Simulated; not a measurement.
# Zn3Se2S: properties of a relaxed candidate, part 3 of 3

The task, for Zn3Se2S: see whether it has a gap, which orbitals make up the states near it and how charge is shared, tighten the relaxation and compute its phonons.

DFT PBE, scalar-relativistic, plane waves, PAW. The steps go on from the part before.

### Step 5. Phonon dispersion

input.yaml reads:

```yaml
crystal:
  lattice:
    - [3.9799988091, 2.89e-08, 0.0]
    - [-1.9899994295, 3.4467800613, 0.0]
    - [0.0, 0.0, 19.6086089468]
  atoms:
    - { symbol: Zn, position: [0.3333333333, 0.6666666667, 0.9970455973] }
    - { symbol: Zn, position: [0.3333333333, 0.6666666667, 0.3399766933] }
    - { symbol: Zn, position: [0.3333333333, 0.6666666667, 0.6685109132] }
    - { symbol: Zn, position: [0.6666666667, 0.3333333333, 0.1685109132] }
    - { symbol: Zn, position: [0.6666666667, 0.3333333333, 0.4970455973] }
    - { symbol: Zn, position: [0.6666666667, 0.3333333333, 0.8399766933] }
    - { symbol: Se, position: [0.3333333333, 0.6666666667, 0.1240204155] }
    - { symbol: Se, position: [0.3333333333, 0.6666666667, 0.7950377678] }
    - { symbol: Se, position: [0.6666666667, 0.3333333333, 0.2950377678] }
    - { symbol: Se, position: [0.6666666667, 0.3333333333, 0.6240204155] }
    - { symbol: S, position: [0.3333333333, 0.6666666667, 0.4604096129] }
    - { symbol: S, position: [0.6666666667, 0.3333333333, 0.9604096129] }
basis:
  ecutwfc: 420
kpoints:
  mp_grid: { grid: [12, 12, 2] }
hamiltonian:
  xc: pbe
scf:
  occupations: { method: fixed }
output:
  eigenvalues: true
phonons:
  method: dfpt
  dielectric: true
  rigid_motions: translations
  qmesh: [2, 2, 1]
  temperatures: { t_max: 1000, t_step: 100 }
  qpath:
    path:
      - [[0.0, 0.0, 0.0], [0.5, 0.0, 0.0], [0.33333333, 0.33333333, 0.0], [0.0, 0.0, 0.0], [0.0, 0.0, 0.5], [0.5, 0.0, 0.5], [0.33333333, 0.33333333, 0.5], [0.0, 0.0, 0.5]]
      - [[0.5, 0.0, 0.5], [0.5, 0.0, 0.0]]
      - [[0.33333333, 0.33333333, 0.5], [0.33333333, 0.33333333, 0.0]]
    npoints: 8
```

Run with:

```sh
$ dft run input.yaml --threads 4 --pin off --max-ram 8192MiB --backend cpu --events-out ev --progress --plain --runs-dir out
```

Output:

```text
Warning: phonons: the dynamical matrix that this run interpolates holds no multipole term above the dipole-dipole one, and a site of this crystal is no centre of inversion, so its interpolated transverse optical and acoustic branches and sound speeds can stay off near Gamma, and the density of states and the thermodynamics with them. What a run solves at a wave vector of phonons.qpoints, Gamma apart, where the deck admits one, is free of this, and under fd what a larger phonons.supercell samples
Warning: RAYON_NUM_THREADS=4 ignored (pool sized by the plan → 4); use --threads N
Engine: dft, aarch64-unknown-linux-gnu
Pseudopotentials: kind: paw
Pseudopotential: Zn, paw, valence charge 12, recommended cutoff 420 eV (normal), Zn.paw
Pseudopotential: Se, paw, valence charge 16, recommended cutoff 420 eV (normal), Se.paw
Pseudopotential: S, paw, valence charge 6, recommended cutoff 420 eV (normal), S.paw
Functional definition: PBE
  parameter kappa = 0.804
  parameter beta = 0.06672455060314922
  exchange = pbe_x(kappa = kappa, mu = beta*pi^2/3)
  correlation = pbe_c(beta = beta)
Crystal: 12 atoms, lattice volume = 268.994 Å³
Basis set: ecut = 420 eV, 5309 PW (Γ), exchange–correlation on 54×54×288 points (8 copies of the dense FFT grid, shifted against one another)
Bands: 89, of which v1, the nominal top of the filled ones, is band 74 counted from 1 (73 counted from 0)
Symmetry: 12 space group operations
k-points: 86 of 288 (irreducible under 2 space group operations, time reversal used)
Non-local potential: Zn, projectors of the file, l = 0: 2, l = 1: 2, l = 2: 3, l = 3: 1
Non-local potential: Se, projectors of the file, l = 0: 2, l = 1: 2, l = 2: 3, l = 3: 1
Non-local potential: S, projectors of the file, l = 0: 2, l = 1: 2, l = 2: 2
PAW form: soft (Blöchl's): semilocal exchange-correlation on the pseudo side does not see the compensation charge
PAW one-centre angular grid: Zn, 590 points (default); XC on 64 Gauss nodes
PAW one-centre angular grid: Se, 590 points (default); XC on 64 Gauss nodes
PAW one-centre angular grid: S, 110 points (default); XC on 64 Gauss nodes
Initial density: superposition of atomic densities (neutral atoms: chi_scale 0, normalization atom), corrected by the library's trained network
Initial wavefunctions: pseudopotential atomic-orbital guess
Functional: x = pbe(κ = 0.804, μ = 0.2195149727645171), c = pbe(β = 0.06672455060314922)
SCF iter   1: F=—  HF=-43603.439188 eV  |F-HF|=—  |Δ(HF+E_count)|=         —  Δρ=7.34e-4  dr2=2.58e-3  ethr=1.77e-3  ⟨swp⟩=5.0  Hψ=26388  notcnv=0  defer=1082
preconditioner: auto → Resta (q_TF=auto, 2.470 Å⁻¹)  ε∞=5.8  [insulator: Δε(μ)=1.291 eV  Ē_g=10.700 eV  n_scr=80 (ndim 8)  ℏωp=23.5 eV  f_vac=0.093  ε∞_Penn≈5.8]
SCF iter   2: F=—  HF=-43603.438646 eV  |F-HF|=—  |Δ(HF+E_count)|=   5.42e-4  Δρ=4.09e-4  dr2=7.64e-4  ethr=1.75e-6  ⟨swp⟩=2.0  Hψ=15400  notcnv=0  defer=1117
SCF iter   3: F=—  HF=-43603.438833 eV  |F-HF|=—  |Δ(HF+E_count)|=   1.87e-4  Δρ=2.25e-4  dr2=9.10e-5  ethr=5.16e-7  ⟨swp⟩=2.0  Hψ=13436  notcnv=0  defer=1117
SCF iter   4: F=—  HF=-43603.438753 eV  |F-HF|=—  |Δ(HF+E_count)|=   8.04e-5  Δρ=7.72e-5  dr2=2.30e-5  ethr=6.15e-8  ⟨swp⟩=2.0  Hψ=13263  notcnv=0  defer=786
SCF iter   5: F=—  HF=-43603.438763 eV  |F-HF|=—  |Δ(HF+E_count)|=   1.01e-5  Δρ=5.02e-5  dr2=8.87e-6  ethr=1.55e-8  ⟨swp⟩=2.0  Hψ=13263  notcnv=0  defer=759
SCF iter   6: F=—  HF=-43603.438820 eV  |F-HF|=—  |Δ(HF+E_count)|=   5.73e-5  Δρ=1.61e-5  dr2=1.31e-6  ethr=5.99e-9  ⟨swp⟩=2.0  Hψ=13263  notcnv=0  defer=755
SCF iter   7: F=—  HF=-43603.438821 eV  |F-HF|=—  |Δ(HF+E_count)|=   7.28e-7  Δρ=5.92e-6  dr2=1.04e-7  ethr=8.85e-10  ⟨swp⟩=2.0  Hψ=13263  notcnv=0  defer=755
SCF iter   8: F=—  HF=-43603.438821 eV  |F-HF|=—  |Δ(HF+E_count)|=   1.35e-7  Δρ=3.95e-6  dr2=3.11e-8  ethr=7.00e-11  ⟨swp⟩=2.0  Hψ=11539  notcnv=0  defer=755
SCF iter   9: F=—  HF=-43603.438821 eV  |F-HF|=—  |Δ(HF+E_count)|=   1.75e-9  Δρ=2.16e-6  dr2=8.70e-9  ethr=2.10e-11  ⟨swp⟩=2.0  Hψ=13091  notcnv=0  defer=755
SCF iter  10: F=—  HF=-43603.438821 eV  |F-HF|=—  |Δ(HF+E_count)|=  3.42e-10  Δρ=4.48e-7  dr2=7.02e-10  ethr=5.88e-12  ⟨swp⟩=2.0  Hψ=13091  notcnv=0  defer=755
SCF iter  11: F=—  HF=-43603.438821 eV  |F-HF|=—  |Δ(HF+E_count)|=   1.50e-9  Δρ=1.86e-7  dr2=1.18e-10  ethr=1.00e-12  ⟨swp⟩=2.0  Hψ=13263  notcnv=0  defer=755
SCF iter  12: F=-43603.438821 eV  HF=-43603.438821 eV  |F-HF|=7.28e-12  |Δ(HF+E_count)|=  1.16e-10  Δρ=7.16e-8  dr2=1.88e-11  ethr=1.00e-12  ⟨swp⟩=13.5  Hψ=49619  notcnv=0
SCF 1 converged in 12 iterations: F = -43603.438821 eV  dr2 = 1.88e-11
DFPT response loops at Γ: preconditioner auto → Resta (q_TF=auto, 2.470 Å⁻¹)  ε∞=6.8 (no band partly filled); β = 1.00, the filter's whole step (`scf.mixing.beta` (0.50) is not read by the response loops at its default; to damp them type it under 1.00, their step now; it binds the ground state too); Broyden in place of MSR1
the run's response loops start from zero, take more passes and end by a threshold: the memory limit or budget leaves too little room for the subspace of the ground state's own states beside the solves, or none could be made (phonons.method)
```

Run time: 40 min. Hardware: 4 threads of Arm Neoverse V2, shared host.

Time ran out before the run ended; nothing from it is used below.

### Step 6. Zone-centre modes

input.yaml: that of step 5 with these lines changed.

```diff
@@ -32,9 +32 @@
   rigid_motions: translations
-  qmesh: [2, 2, 1]
-  temperatures: { t_max: 1000, t_step: 100 }
-  qpath:
-    path:
-      - [[0.0, 0.0, 0.0], [0.5, 0.0, 0.0], [0.33333333, 0.33333333, 0.0], [0.0, 0.0, 0.0], [0.0, 0.0, 0.5], [0.5, 0.0, 0.5], [0.33333333, 0.33333333, 0.5], [0.0, 0.0, 0.5]]
-      - [[0.5, 0.0, 0.5], [0.5, 0.0, 0.0]]
-      - [[0.33333333, 0.33333333, 0.5], [0.33333333, 0.33333333, 0.0]]
-    npoints: 8
```

Run with:

```sh
$ dft run input.yaml --threads 4 --pin off --max-ram 8192MiB --backend cpu --events-out ev --progress --plain --runs-dir out
```

Output:

```text
Warning: RAYON_NUM_THREADS=4 ignored (pool sized by the plan → 4); use --threads N
[... 10 set-up lines as earlier in the session ...]
Crystal: 12 atoms, lattice volume = 268.994 Å³
Basis set: ecut = 420 eV, 5309 PW (Γ), exchange–correlation on 54×54×288 points (8 copies of the dense FFT grid, shifted against one another)
Bands: 89, of which v1, the nominal top of the filled ones, is band 74 counted from 1 (73 counted from 0)
[... 1 set-up line as earlier in the session ...]
k-points: 86 of 288 (irreducible under 2 space group operations, time reversal used)
[... 10 set-up lines as earlier in the session ...]
SCF iter   1: F=—  HF=-43603.439188 eV  |F-HF|=—  |Δ(HF+E_count)|=         —  Δρ=7.34e-4  dr2=2.58e-3  ethr=1.77e-3  ⟨swp⟩=5.0  Hψ=26388  notcnv=0  defer=1082
preconditioner: auto → Resta (q_TF=auto, 2.470 Å⁻¹)  ε∞=5.8  [insulator: Δε(μ)=1.291 eV  Ē_g=10.700 eV  n_scr=80 (ndim 8)  ℏωp=23.5 eV  f_vac=0.093  ε∞_Penn≈5.8]
SCF iter   2: F=—  HF=-43603.438646 eV  |F-HF|=—  |Δ(HF+E_count)|=   5.42e-4  Δρ=4.09e-4  dr2=7.64e-4  ethr=1.75e-6  ⟨swp⟩=2.0  Hψ=15400  notcnv=0  defer=1117
SCF iter   3: F=—  HF=-43603.438833 eV  |F-HF|=—  |Δ(HF+E_count)|=   1.87e-4  Δρ=2.25e-4  dr2=9.10e-5  ethr=5.16e-7  ⟨swp⟩=2.0  Hψ=13436  notcnv=0  defer=1117
SCF iter   4: F=—  HF=-43603.438753 eV  |F-HF|=—  |Δ(HF+E_count)|=   8.04e-5  Δρ=7.72e-5  dr2=2.30e-5  ethr=6.15e-8  ⟨swp⟩=2.0  Hψ=13263  notcnv=0  defer=786
SCF iter   5: F=—  HF=-43603.438763 eV  |F-HF|=—  |Δ(HF+E_count)|=   1.01e-5  Δρ=5.02e-5  dr2=8.87e-6  ethr=1.55e-8  ⟨swp⟩=2.0  Hψ=13263  notcnv=0  defer=759
SCF iter   6: F=—  HF=-43603.438820 eV  |F-HF|=—  |Δ(HF+E_count)|=   5.73e-5  Δρ=1.61e-5  dr2=1.31e-6  ethr=5.99e-9  ⟨swp⟩=2.0  Hψ=13263  notcnv=0  defer=755
SCF iter   7: F=—  HF=-43603.438821 eV  |F-HF|=—  |Δ(HF+E_count)|=   7.28e-7  Δρ=5.92e-6  dr2=1.04e-7  ethr=8.85e-10  ⟨swp⟩=2.0  Hψ=13263  notcnv=0  defer=755
SCF iter   8: F=—  HF=-43603.438821 eV  |F-HF|=—  |Δ(HF+E_count)|=   1.35e-7  Δρ=3.95e-6  dr2=3.11e-8  ethr=7.00e-11  ⟨swp⟩=2.0  Hψ=11539  notcnv=0  defer=755
SCF iter   9: F=—  HF=-43603.438821 eV  |F-HF|=—  |Δ(HF+E_count)|=   1.75e-9  Δρ=2.16e-6  dr2=8.70e-9  ethr=2.10e-11  ⟨swp⟩=2.0  Hψ=13091  notcnv=0  defer=755
SCF iter  10: F=—  HF=-43603.438821 eV  |F-HF|=—  |Δ(HF+E_count)|=  3.42e-10  Δρ=4.48e-7  dr2=7.02e-10  ethr=5.88e-12  ⟨swp⟩=2.0  Hψ=13091  notcnv=0  defer=755
SCF iter  11: F=—  HF=-43603.438821 eV  |F-HF|=—  |Δ(HF+E_count)|=   1.50e-9  Δρ=1.86e-7  dr2=1.18e-10  ethr=1.00e-12  ⟨swp⟩=2.0  Hψ=13263  notcnv=0  defer=755
SCF iter  12: F=-43603.438821 eV  HF=-43603.438821 eV  |F-HF|=7.28e-12  |Δ(HF+E_count)|=  1.16e-10  Δρ=7.16e-8  dr2=1.88e-11  ethr=1.00e-12  ⟨swp⟩=13.5  Hψ=49619  notcnv=0
SCF 1 converged in 12 iterations: F = -43603.438821 eV  dr2 = 1.88e-11
DFPT response loops at Γ: preconditioner auto → Resta (q_TF=auto, 2.470 Å⁻¹)  ε∞=6.8 (no band partly filled); β = 1.00, the filter's whole step (`scf.mixing.beta` (0.50) is not read by the response loops at its default; to damp them type it under 1.00, their step now; it binds the ground state too); Broyden in place of MSR1
the run's response loops start from zero, take more passes and end by a threshold: the memory limit or budget leaves too little room for the subspace of the ground state's own states beside the solves, or none could be made (phonons.method)
```

Wall time 13 min (4 threads of Arm Neoverse V2, shared host).

It was stopped at the time limit.

### Step 7. Summary of results

What follows sums up all 3 parts.

```
quantity                        value
     gap  1.30 eV, direct on the path
```

In words: It has a gap of 1.30 eV, with the valence top at Γ and the conduction bottom at Γ on the path. Of the projected weight, the top eV of the valence band is Se 4p (79 %), and the lowest eV of the conduction band Zn 4s (59 %) and S 3s (12 %).
